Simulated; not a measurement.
# Mg2BiN3: further runs on a relaxed guess

Aim: for this structure of Mg2BiN3, compute bands, density of states and charges.

Method: DFT PBE, scalar-relativistic, plane waves, PAW.

1 further run of the same task is left out (set aside as unsound or not needed).

### 1 The starting structure

It takes space group P6/mmm (No. 191, hexagonal). Conventional cell: a = 5.389 Å, b = 5.389 Å, c = 3.080 Å, α = 90.00°, β = 90.00°, γ = 120.00°. Mg (site symmetry -6m2) is surrounded by 6 N at 2.19 Å. Around Bi (site symmetry 6/mmm) lie 2 Bi at 3.08 Å and 12 N at 3.10 Å and 6 Mg at 3.11 Å. N (site symmetry mmm) is surrounded by 4 Mg at 2.19 Å and 4 Bi at 3.10 Å.

Coordinates:

```
CELL_PARAMETERS angstrom
5.38905 0.00000 0.00000
-2.69452 4.66705 0.00000
0.00000 0.00000 3.07980
ATOMIC_POSITIONS crystal
Mg 0.33333 0.66667 0.00000
Mg 0.66667 0.33333 0.00000
Bi 0.00000 0.00000 0.00000
N 0.50000 0.00000 0.50000
N 0.50000 0.50000 0.50000
N 0.00000 0.50000 0.50000
```

The cell was relaxed beforehand at this level, from a database cell with other species swapped in; it needn't be the stable form of this composition. At a tolerance of 0.05 Å it has space group P6/mmm (No. 191); it has 12.91 Å³/atom, an uncorrected energy of +0.72 eV/atom over the elements.

### 2 Electronic structure at the relaxed geometry

input.yaml reads:

```yaml
crystal:
  lattice:
    - [5.3890491393, 0.0, 0.0]
    - [-2.6945245696, 4.6670534569, 0.0]
    - [0.0, 0.0, 3.0797959657]
  atoms:
    - { symbol: Mg, position: [0.3333333333, 0.6666666667, 0.0] }
    - { symbol: Mg, position: [0.6666666667, 0.3333333333, 0.0] }
    - { symbol: Bi, position: [0.0, 0.0, 0.0] }
    - { symbol: "N", position: [0.5, 0.0, 0.5] }
    - { symbol: "N", position: [0.5, 0.5, 0.5] }
    - { symbol: "N", position: [0.0, 0.5, 0.5] }
basis:
  ecutwfc: 420
kpoints:
  mp_grid: { grid: [12, 12, 12] }
  band_path:
    path:
      - [[0.0, 0.0, 0.0], [0.5, 0.0, 0.0], [0.33333333, 0.33333333, 0.0], [0.0, 0.0, 0.0], [0.0, 0.0, 0.5], [0.5, 0.0, 0.5], [0.33333333, 0.33333333, 0.5], [0.0, 0.0, 0.5]]
      - [[0.5, 0.0, 0.5], [0.5, 0.0, 0.0]]
      - [[0.33333333, 0.33333333, 0.5], [0.33333333, 0.33333333, 0.0]]
    npoints: 14
hamiltonian:
  xc: pbe
scf:
  occupations: { method: gaussian, width: 0.1 }
  n_extra_bands: 15
output:
  forces: true
  stress: true
  eigenvalues: true
  populations: true
  dos: { projected: true, de: 0.02, nscf_kmesh: { grid: [15, 15, 15] } }
  bader: true
```

Launch:

```sh
dft run input.yaml --threads 1 --pin off --max-ram 2048MiB --backend cpu --events-out ev --progress --plain --runs-dir out
```

Output:

```text
Warning: RAYON_NUM_THREADS=1 ignored (pool sized by the plan → 1); use --threads N
scf.n_extra_bands = 15 over 25 filled bands (N_el = 50.0): the run solves 40 bands
Engine: dft, aarch64-unknown-linux-gnu
Pseudopotentials: kind: paw
Pseudopotential: Mg, paw, valence charge 10, recommended cutoff 420 eV (normal), Mg.paw
Pseudopotential: Bi, paw, valence charge 15, recommended cutoff 420 eV (normal), Bi.paw
Pseudopotential: N, paw, valence charge 5, recommended cutoff 420 eV (normal), N.paw
Functional definition: PBE
  parameter kappa = 0.804
  parameter beta = 0.06672455060314922
  exchange = pbe_x(kappa = kappa, mu = beta*pi^2/3)
  correlation = pbe_c(beta = beta)
Crystal: 6 atoms, lattice volume = 77.460 Å³
Basis set: ecut = 420 eV, 1505 PW (Γ), exchange–correlation on 80×80×48 points (8 copies of the dense FFT grid, shifted against one another)
Bands: 40, of which v1, the nominal top of the filled ones, is band 25 counted from 1 (24 counted from 0)
Symmetry: 24 space group operations
Space group: P6/mmm (ITA 191), of the structure as read, at distance tolerance 4.3e-5 Å
k-points: 133 of 1728
Non-local potential: Mg, projectors of the file, l = 0: 3, l = 1: 2, l = 2: 1
Non-local potential: Bi, projectors of the file, l = 0: 2, l = 1: 2, l = 2: 2, l = 3: 2
Non-local potential: N, projectors of the file, l = 0: 2, l = 1: 2, l = 2: 1
PAW form: soft (Blöchl's): semilocal exchange-correlation on the pseudo side does not see the compensation charge
PAW one-centre angular grid: Mg, 110 points (default); XC on 64 Gauss nodes
PAW one-centre angular grid: Bi, 590 points (default); XC on 64 Gauss nodes
PAW one-centre angular grid: N, 110 points (default); XC on 64 Gauss nodes
Initial density: superposition of atomic densities (neutral atoms: chi_scale 0, normalization atom), corrected by the library's trained network
Initial wavefunctions: pseudopotential atomic-orbital guess
Functional: x = pbe(κ = 0.804, μ = 0.2195149727645171), c = pbe(β = 0.06672455060314922)
SCF iter   1: F=—  HF=-17391.901467 eV  |F-HF|=—  |Δ(HF+E_count)|=         —  Δρ=4.56e-3  dr2=2.32e-2  ethr=1.77e-3  ⟨swp⟩=6.2  Hψ=24208  notcnv=0  defer=532
preconditioner: auto → Kerker (q_TF=auto, 2.536 Å⁻¹)  [metal: Δε(μ)=0.009 eV  Ē_g=19.666 eV  σ=0.100 eV  W_gap=0.05  n_scr=26 (ndim 8)  ℏωp=24.6 eV  f_vac=0.000  D(μ)=3.59/eV (n_scr^D=32)]
SCF iter   2: F=—  HF=-17391.896572 eV  |F-HF|=—  |Δ(HF+E_count)|=   4.89e-3  Δρ=2.76e-3  dr2=1.13e-2  ethr=4.65e-5  ⟨swp⟩=1.9  Hψ=6871  notcnv=0  defer=620
SCF iter   3: F=—  HF=-17391.893634 eV  |F-HF|=—  |Δ(HF+E_count)|=   2.94e-3  Δρ=9.62e-4  dr2=6.38e-4  ethr=2.25e-5  ⟨swp⟩=2.4  Hψ=6455  notcnv=0  defer=620
SCF iter   4: F=—  HF=-17391.893417 eV  |F-HF|=—  |Δ(HF+E_count)|=   2.17e-4  Δρ=3.59e-4  dr2=1.71e-4  ethr=1.28e-6  ⟨swp⟩=2.9  Hψ=8604  notcnv=0  defer=620
SCF iter   5: F=—  HF=-17391.893366 eV  |F-HF|=—  |Δ(HF+E_count)|=   5.09e-5  Δρ=1.25e-4  dr2=9.96e-6  ethr=3.42e-7  ⟨swp⟩=2.6  Hψ=6587  notcnv=0  defer=620
SCF iter   6: F=—  HF=-17391.893349 eV  |F-HF|=—  |Δ(HF+E_count)|=   1.70e-5  Δρ=2.04e-5  dr2=2.43e-7  ethr=1.99e-8  ⟨swp⟩=2.0  Hψ=6478  notcnv=0  defer=620
SCF iter   7: F=-17391.893349 eV  HF=-17391.893349 eV  |F-HF|=9.11e-9  |Δ(HF+E_count)|=   9.67e-9  Δρ=5.21e-6  dr2=2.58e-8  ethr=2.00e-10  ⟨swp⟩=12.3  Hψ=30912  notcnv=0
SCF 1 converged in 7 iterations: F = -17391.893349 eV  dr2 = 2.58e-8
NSCF: frozen V_eff on 129 k-points
NSCF: frozen V_eff on 216 k-points
SCF converged after 7 iterations
Free energy (F): -17391.893349 eV
Harris-Foulkes:  -17391.893349 eV  (|F-HF|=9.11e-9)
Internal energy: -17391.874888 eV  (E = F + TS)
E sigma→0 (E₀):  -17391.884119 eV
Entropy (-TS):   -0.018461 eV (-3.077 meV/atom)
Fermi energy:    10.216435 eV
--- Per-component energies (eV) ---
  E_band       = -650.522100
  E_kinetic    = 832.676200
  E_local      = -4581.433499  (includes V_loc(G=0)·N_el)
  E_nonlocal   = 890.966465
  E_hartree    = 1523.354167
  E_xc         = -388.504026
  E_vxc        = -446.607768  (∫ρ·V_xc dr)
  E_paw        = -11625.081260  (= ΣΔE_a)
  E_vpaw       = -392.830131  (= ΣTr[D̂ρ^β])
  E_aug_tail   = -0.000236  (compensation charges beyond the density's cutoff)
  E_ewald      = -4043.852699
  E_smearing   = -0.018461  (= −TS)
  E_closure    = -0.000000  (closes the sum)
  Σ components = -17391.893349   (vs F -17391.893349, Δ=0.00e0)
--- Forces (eV/Å), atoms counted from 1 ---
  atom   1  Mg     0.00000000     0.00000000     0.00000000
  atom   2  Mg     0.00000000     0.00000000     0.00000000
  atom   3  Bi    -0.00000000     0.00000000     0.00000000
  atom   4  N      0.00000000     0.00000000     0.00000000
  atom   5  N      0.00000000     0.00000000     0.00000000
  atom   6  N      0.00000000     0.00000000     0.00000000
  max |Σ_I F_I| component: 9.25e-18 eV/Å
--- Stress (GPa, compression-positive) ---
       -0.004301      -0.000000       0.000000
       -0.000000      -0.004301       0.000000
        0.000000       0.000000      -0.027394
  P = ⅓ Tr σ = -0.0120 GPa (-0.120 kbar)
--- Band table (eV; the first three rows and the last of 133) ---
  k-point 0: bands = ["-63.6810", "-63.6787", "-30.4790", "-30.4790", "-30.4598", "-30.4598", "-30.3718", "-30.3668", "-13.7201", "-13.4821", "-13.4821", "-13.3477", "-13.3477", "-5.0549", "-2.2939", "-2.2939", "-0.9346", "4.8421", "4.9726", "4.9726", "8.7567", "9.8704", "9.8704", "10.5295", "10.6126", "10.6126", "13.1972", "13.1972", "15.3269", "16.5204", "17.2102", "17.2102", "21.1519", "21.1814", "22.4576", "22.6848", "22.6848", "22.7357", "22.7357", "24.2543"]
  k-point 1: bands = ["-63.6809", "-63.6785", "-30.4787", "-30.4787", "-30.4595", "-30.4595", "-30.3740", "-30.3688", "-13.6896", "-13.4808", "-13.4808", "-13.3584", "-13.3584", "-4.9792", "-2.2627", "-2.2627", "-0.8811", "4.8969", "5.0725", "5.0725", "8.3966", "9.6350", "9.6350", "10.5546", "10.6183", "10.6183", "13.0704", "13.0704", "15.0733", "16.1471", "17.4397", "17.4397", "20.5203", "21.3513", "21.9614", "21.9614", "22.9264", "22.9264", "23.4840", "24.8475"]
  k-point 2: bands = ["-63.6806", "-63.6782", "-30.4779", "-30.4779", "-30.4589", "-30.4589", "-30.3801", "-30.3745", "-13.6059", "-13.4774", "-13.4774", "-13.3872", "-13.3872", "-4.7601", "-2.1749", "-2.1749", "-0.7303", "5.0509", "5.3658", "5.3658", "7.5767", "9.0510", "9.0510", "10.6242", "10.6298", "10.6298", "12.6806", "12.6806", "13.1842", "17.0280", "18.0170", "18.0170", "19.3321", "21.1669", "21.1669", "21.6130", "23.4149", "23.4149", "25.5345", "25.9129"]
  k-point 132: bands = ["-63.6780", "-63.6780", "-30.4764", "-30.4654", "-30.4654", "-30.4544", "-30.4012", "-30.4012", "-13.5052", "-13.5052", "-13.4628", "-13.4628", "-13.2581", "-2.7364", "-2.7364", "-1.8707", "0.2142", "5.2068", "5.2068", "5.2782", "7.4561", "7.5757", "7.5757", "9.6363", "9.6363", "10.1321", "10.5446", "12.0599", "12.0599", "17.6369", "17.6369", "19.1549", "19.1549", "19.3025", "21.4143", "22.9766", "22.9766", "24.7027", "24.9582", "24.9582"]
--- Löwdin populations: 6 sites ---
  site symbol       q [e]
     0     Mg      8.4671
     1     Mg      8.4671
     2     Bi     14.4167
     3      N      6.1030
     4      N      6.1030
     5      N      6.1030
  spilling = 0.006800 (of n_electrons = 50.000000)
--- Bader charges: 6 sites ---
  site symbol  charge [e]  shift [e]
     0     Mg      1.6778     0.0032
     1     Mg      1.6778     0.0032
     2     Bi      0.7490     0.0000
     3      N     -1.3682     0.0021
     4      N     -1.3683     0.0021
     5      N     -1.3682     0.0021
  estimated error of the sums over rays = 3.4e-4 e
```

Run time: 65 s. Hardware: 1 thread of Arm Neoverse V2, shared host; peak memory 0.66 GiB.

By site:

| atom | Löwdin electrons | Bader charge (e) | Bader volume (Å³) |
| --- | --- | --- | --- |
| Mg1 | 8.47 | +1.68 | 4.8 |
| Mg2 | 8.47 | +1.68 | 4.8 |
| Bi3 | 14.42 | +0.75 | 23.6 |
| N4 | 6.10 | -1.37 | 14.8 |
| N5 | 6.10 | -1.37 | 14.8 |
| N6 | 6.10 | -1.37 | 14.8 |

The Löwdin counts miss 0.34 of the 50 electrons, which the atomic orbitals do not span, so they are no charges.

bands.tsv at the labelled points (eV, zero at the Fermi level; the bands nearest the Fermi level):

```
point  band 22  band 23  band 24  band 25  band 26  band 27  band 28  band 29
    Γ    -0.35    -0.35     0.31     0.40     0.40     2.98     2.98     5.11
    M    -1.33    -1.01    -0.97    -0.77    -0.35     0.58     2.35     5.77
    K    -1.44    -0.85    -0.85    -0.42    -0.31     0.94     0.94     5.72
    Γ    -0.35    -0.35     0.31     0.40     0.40     2.98     2.98     5.11
    A    -3.08    -2.84    -2.84    -0.54    -0.54     0.71     0.81     0.81
    L    -2.97    -1.64    -1.38    -1.15     0.23     0.79     0.87     2.61
    H    -2.64    -2.64    -0.58    -0.58    -0.08     0.33     1.84     1.84
    A    -3.08    -2.84    -2.84    -0.54    -0.54     0.71     0.81     0.81
    L    -2.97    -1.64    -1.38    -1.15     0.23     0.79     0.87     2.61
    M    -1.33    -1.01    -0.97    -0.77    -0.35     0.58     2.35     5.77
    H    -2.64    -2.64    -0.58    -0.58    -0.08     0.33     1.84     1.84
    K    -1.44    -0.85    -0.85    -0.42    -0.31     0.94     0.94     5.72
```

Counts of states by energy window (eV from the Fermi level), total and by projection:

| from | to | total | Bi 6p | N 2p |
| --- | --- | --- | --- | --- |
| -8 | -7 | 0.00 | 0.00 | 0.00 |
| -7 | -6 | 0.00 | 0.00 | 0.00 |
| -6 | -5 | 0.40 | 0.09 | 0.25 |
| -5 | -4 | 2.86 | 0.72 | 1.84 |
| -4 | -3 | 3.30 | 0.66 | 2.30 |
| -3 | -2 | 2.84 | 0.23 | 2.36 |
| -2 | -1 | 3.50 | 0.25 | 3.04 |
| -1 | 0 | 3.06 | 0.27 | 2.66 |
| 0 | 1 | 3.95 | 0.83 | 2.99 |
| 1 | 2 | 1.87 | 1.02 | 0.76 |
| 2 | 3 | 1.54 | 0.84 | 0.64 |
| 3 | 4 | 0.21 | 0.16 | 0.03 |
| 4 | 5 | 0.20 | 0.16 | 0.01 |
| 5 | 6 | 0.27 | 0.20 | 0.01 |

Below -8 eV lie 34 or so more states.

### 3 Variant: xc_grid 1, accuracy medium, ecutwfc left out

input.yaml reads:

```yaml
crystal:
  lattice:
    - [5.3890491393, 0.0, 0.0]
    - [-2.6945245696, 4.6670534569, 0.0]
    - [0.0, 0.0, 3.0797959657]
  atoms:
    - { symbol: Mg, position: [0.3333333333, 0.6666666667, 0.0] }
    - { symbol: Mg, position: [0.6666666667, 0.3333333333, 0.0] }
    - { symbol: Bi, position: [0.0, 0.0, 0.0] }
    - { symbol: "N", position: [0.5, 0.0, 0.5] }
    - { symbol: "N", position: [0.5, 0.5, 0.5] }
    - { symbol: "N", position: [0.0, 0.5, 0.5] }
basis:
  xc_grid: 1
kpoints:
  mp_grid: { grid: [12, 12, 12] }
hamiltonian:
  xc: pbe
scf:
  occupations: { method: gaussian, width: 0.1 }
output:
  forces: true
  eigenvalues: true
  stress: true
accuracy: medium
```

Launch:

```sh
dft run input.yaml --threads 1 --pin off --max-ram 2048MiB --backend cpu --events-out ev --progress --plain --runs-dir out
```

Output:

```text
Warning: RAYON_NUM_THREADS=1 ignored (pool sized by the plan → 1); use --threads N
[... 10 set-up lines as earlier in the session ...]
Crystal: 6 atoms, lattice volume = 77.460 Å³
Basis set: ecut = 420 eV, 1505 PW (Γ)
Bands: 31, of which v1, the nominal top of the filled ones, is band 25 counted from 1 (24 counted from 0)
[... 2 set-up lines as earlier in the session ...]
k-points: 133 of 1728
[... 10 set-up lines as earlier in the session ...]
SCF iter   1: F=—  HF=-17391.901590 eV  |F-HF|=—  |Δ(HF+E_count)|=         —  Δρ=4.59e-3  dr2=2.37e-2  ethr=1.77e-3  ⟨swp⟩=6.3  Hψ=18003  notcnv=0
preconditioner: auto → Kerker (q_TF=auto, 2.536 Å⁻¹)  [metal: Δε(μ)=0.009 eV  Ē_g=14.606 eV  σ=0.100 eV  W_gap=0.05  n_scr=26 (ndim 8)  ℏωp=24.6 eV  f_vac=0.000  D(μ)=3.59/eV (n_scr^D=32)]
SCF iter   2: F=—  HF=-17391.896537 eV  |F-HF|=—  |Δ(HF+E_count)|=   5.05e-3  Δρ=2.73e-3  dr2=1.09e-2  ethr=4.75e-5  ⟨swp⟩=1.8  Hψ=5730  notcnv=0
SCF iter   3: F=—  HF=-17391.893595 eV  |F-HF|=—  |Δ(HF+E_count)|=   2.94e-3  Δρ=8.63e-4  dr2=6.07e-4  ethr=2.19e-5  ⟨swp⟩=2.4  Hψ=5718  notcnv=0  defer=4
SCF iter   4: F=—  HF=-17391.893408 eV  |F-HF|=—  |Δ(HF+E_count)|=   1.87e-4  Δρ=2.72e-4  dr2=1.18e-4  ethr=1.21e-6  ⟨swp⟩=2.8  Hψ=8044  notcnv=0  defer=5
SCF iter   5: F=—  HF=-17391.893375 eV  |F-HF|=—  |Δ(HF+E_count)|=   3.28e-5  Δρ=1.10e-4  dr2=7.15e-6  ethr=2.36e-7  ⟨swp⟩=2.2  Hψ=5425  notcnv=0  defer=5
SCF iter   6: F=—  HF=-17391.893379 eV  |F-HF|=—  |Δ(HF+E_count)|=   3.80e-6  Δρ=1.95e-5  dr2=2.12e-7  ethr=1.43e-8  ⟨swp⟩=2.0  Hψ=6210  notcnv=0  defer=5
SCF iter   7: F=-17391.893379 eV  HF=-17391.893379 eV  |F-HF|=2.06e-9  |Δ(HF+E_count)|=   4.42e-9  Δρ=4.77e-6  dr2=1.56e-8  ethr=2.00e-10  ⟨swp⟩=9.1  Hψ=18519  notcnv=0
SCF 1 converged in 7 iterations: F = -17391.893379 eV  dr2 = 1.56e-8
SCF converged after 7 iterations
Free energy (F): -17391.893379 eV
Harris-Foulkes:  -17391.893379 eV  (|F-HF|=2.06e-9)
Internal energy: -17391.874919 eV  (E = F + TS)
E sigma→0 (E₀):  -17391.884149 eV
Entropy (-TS):   -0.018461 eV (-3.077 meV/atom)
Fermi energy:    10.216440 eV
--- Per-component energies (eV) ---
  E_band       = -650.523243
  E_kinetic    = 832.676073
  E_local      = -4581.434519  (includes V_loc(G=0)·N_el)
  E_nonlocal   = 890.967533
  E_hartree    = 1523.354619
  E_xc         = -388.503994
  E_vxc        = -446.607672  (∫ρ·V_xc dr)
  E_paw        = -11625.081696  (= ΣΔE_a)
  E_vpaw       = -392.830722  (= ΣTr[D̂ρ^β])
  E_aug_tail   = -0.000236  (compensation charges beyond the density's cutoff)
  E_ewald      = -4043.852699
  E_smearing   = -0.018461  (= −TS)
  E_closure    = -0.000000  (closes the sum)
  Σ components = -17391.893379   (vs F -17391.893379, Δ=0.00e0)
--- Forces (eV/Å), atoms counted from 1 ---
  atom   1  Mg     0.00000000    -0.00000000     0.00000000
  atom   2  Mg     0.00000000     0.00000000     0.00000000
  atom   3  Bi     0.00000000     0.00000000     0.00000000
  atom   4  N      0.00000000     0.00000000     0.00000000
  atom   5  N      0.00000000     0.00000000     0.00000000
  atom   6  N      0.00000000    -0.00000000     0.00000000
  max |Σ_I F_I| component: 2.78e-17 eV/Å
--- Stress (GPa, compression-positive) ---
       -0.004322      -0.000000       0.000000
        0.000000      -0.004322       0.000000
        0.000000       0.000000      -0.026588
  P = ⅓ Tr σ = -0.0117 GPa (-0.117 kbar)
--- Band table (eV; the first three rows and the last of 133) ---
  k-point 0: bands = ["-63.6810", "-63.6787", "-30.4790", "-30.4790", "-30.4598", "-30.4598", "-30.3718", "-30.3668", "-13.7202", "-13.4822", "-13.4822", "-13.3478", "-13.3478", "-5.0549", "-2.2939", "-2.2939", "-0.9346", "4.8421", "4.9726", "4.9726", "8.7567", "9.8704", "9.8704", "10.5295", "10.6126", "10.6126", "13.1972", "13.1972", "15.3269", "16.5204", "17.2102"]
  k-point 1: bands = ["-63.6809", "-63.6786", "-30.4787", "-30.4787", "-30.4595", "-30.4595", "-30.3740", "-30.3689", "-13.6897", "-13.4809", "-13.4809", "-13.3585", "-13.3585", "-4.9792", "-2.2627", "-2.2627", "-0.8811", "4.8969", "5.0725", "5.0725", "8.3966", "9.6350", "9.6350", "10.5546", "10.6183", "10.6183", "13.0704", "13.0704", "15.0733", "16.1471", "17.4397"]
  k-point 2: bands = ["-63.6806", "-63.6782", "-30.4779", "-30.4779", "-30.4589", "-30.4589", "-30.3801", "-30.3745", "-13.6059", "-13.4775", "-13.4775", "-13.3873", "-13.3873", "-4.7601", "-2.1749", "-2.1749", "-0.7303", "5.0510", "5.3658", "5.3658", "7.5768", "9.0510", "9.0510", "10.6242", "10.6298", "10.6298", "12.6805", "12.6805", "13.1842", "17.0280", "18.0170"]
  k-point 132: bands = ["-63.6780", "-63.6780", "-30.4764", "-30.4654", "-30.4654", "-30.4544", "-30.4012", "-30.4012", "-13.5053", "-13.5053", "-13.4629", "-13.4629", "-13.2582", "-2.7364", "-2.7364", "-1.8707", "0.2141", "5.2068", "5.2068", "5.2782", "7.4562", "7.5757", "7.5757", "9.6363", "9.6363", "10.1321", "10.5446", "12.0599", "12.0599", "17.6369", "17.6369"]
```

Run time: 13 s. Hardware: 1 thread of Arm Neoverse V2, shared host; peak memory 0.49 GiB.

| run | ending | energy change | pressure (GPa) | gap (eV) | force (eV/Å) | cycles | time |
| --- | --- | --- | --- | --- | --- | --- | --- |
| step 2 | converged | 0 | 0.0 | 0.00 | 0.00 | 7 | 65 s |
| variant | converged | 0.0 meV/atom | 0.0 | 0.00 | 0.00 | 7 | 13 s |

Changing the numerical grids and accuracy level leaves the energy as it was (0.0 meV/atom).

### 4 Results

| quantity | value |
| --- | --- |
| gap | none (metal) |
| states at the Fermi level | 3.34 per eV per cell |
| Bader charges | Mg +1.68, Bi +0.75, N -1.37 e |

There is no gap at this level. Of the projected weight within 0.25 eV of the Fermi level, the largest part is N 2p (79 %). Bader charges reach 1.7 e, so charge transfer in this metal is strong. Spin-orbit coupling is left out, which matters for the bands of Bi.
